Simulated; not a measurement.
# Pd3PtS8: the cost of one run

Program: an electronic-structure code. Level of theory: DFT PBE, scalar-relativistic, plane waves, PAW. These are calculated values, not measurements.

### Step 1. The starting structure

The structure is trigonal, space group P-3m1 (No. 164). Conventional cell: a = 3.700 Å, b = 3.700 Å, c = 21.046 Å, α = 90.00°, β = 90.00°, γ = 120.00°. Around Pd (site symmetry 3m) lie 6 S at 2.51 Å. Around Pd (site symmetry -3m) lie 6 S at 2.51 Å. Pt (site symmetry -3m) has 6 S at 2.51 Å as nearest neighbours. S (site symmetry 3m) is surrounded by 3 Pt at 2.51 Å. S (site symmetry 3m) has 3 Pd at 2.51 Å as nearest neighbours.

Structure file:

```cif
data_structure
_symmetry_space_group_name_H-M 'P-3m1'
_symmetry_Int_Tables_number 164
_cell_length_a 3.6999
_cell_length_b 3.6999
_cell_length_c 21.0464
_cell_angle_alpha 90.000
_cell_angle_beta 90.000
_cell_angle_gamma 120.000
_cell_volume 249.50
loop_
_atom_site_label
_atom_site_type_symbol
_atom_site_symmetry_multiplicity
_atom_site_Wyckoff_symbol
_atom_site_fract_x
_atom_site_fract_y
_atom_site_fract_z
_atom_site_occupancy
Pd1 Pd 2 c 0.00000 0.00000 0.25000 1
Pd2 Pd 1 b 0.00000 0.00000 0.50000 1
Pt1 Pt 1 a 0.00000 0.00000 0.00000 1
S1 S 2 d 0.33333 0.66667 0.06250 1
S2 S 2 d 0.33333 0.66667 0.31250 1
S3 S 2 d 0.33333 0.66667 0.56250 1
S4 S 2 d 0.33333 0.66667 0.81250 1
```

The start is an ordering of an alloy on its end members' structure types: elements ordered on the sites of the PtS2 type, Pt/Pd on Pt (P-3m1, No. 164).

### Step 2. Probe: one point on a coarse mesh

input.yaml

```yaml
crystal:
  lattice:
    - [3.69986289, 0.0, 0.0]
    - [-1.84993145, 3.20417525, 0.0]
    - [0.0, 0.0, 21.04636577]
  atoms:
    - { symbol: Pd, position: [0.0, 0.0, 0.25] }
    - { symbol: Pd, position: [0.0, 0.0, 0.5] }
    - { symbol: Pd, position: [0.0, 0.0, 0.75] }
    - { symbol: Pt, position: [0.0, 0.0, 0.0] }
    - { symbol: S, position: [0.33333333, 0.66666667, 0.0625] }
    - { symbol: S, position: [0.33333333, 0.66666667, 0.3125] }
    - { symbol: S, position: [0.33333333, 0.66666667, 0.5625] }
    - { symbol: S, position: [0.33333333, 0.66666667, 0.8125] }
    - { symbol: S, position: [0.66666667, 0.33333333, 0.1875] }
    - { symbol: S, position: [0.66666667, 0.33333333, 0.4375] }
    - { symbol: S, position: [0.66666667, 0.33333333, 0.6875] }
    - { symbol: S, position: [0.66666667, 0.33333333, 0.9375] }
basis:
  ecutwfc: 420
kpoints:
  mp_grid: { grid: [6, 6, 1] }
hamiltonian:
  xc: pbe
scf:
  occupations: { method: gaussian, width: 0.1 }
  lower_state_search: "off"
output:
  forces: true
  stress: true
  eigenvalues: true
```

The run is started by

```bash
$ dft run input.yaml --threads 1 --pin off --max-ram 2560MiB --backend cpu --events-out ev --progress --plain --runs-dir out
```

What time and memory should one allow on 1 thread of Intel Xeon Platinum 8488C (Sapphire Rapids), shared host?

About 5.2 s, with a peak of 0.57 GiB.
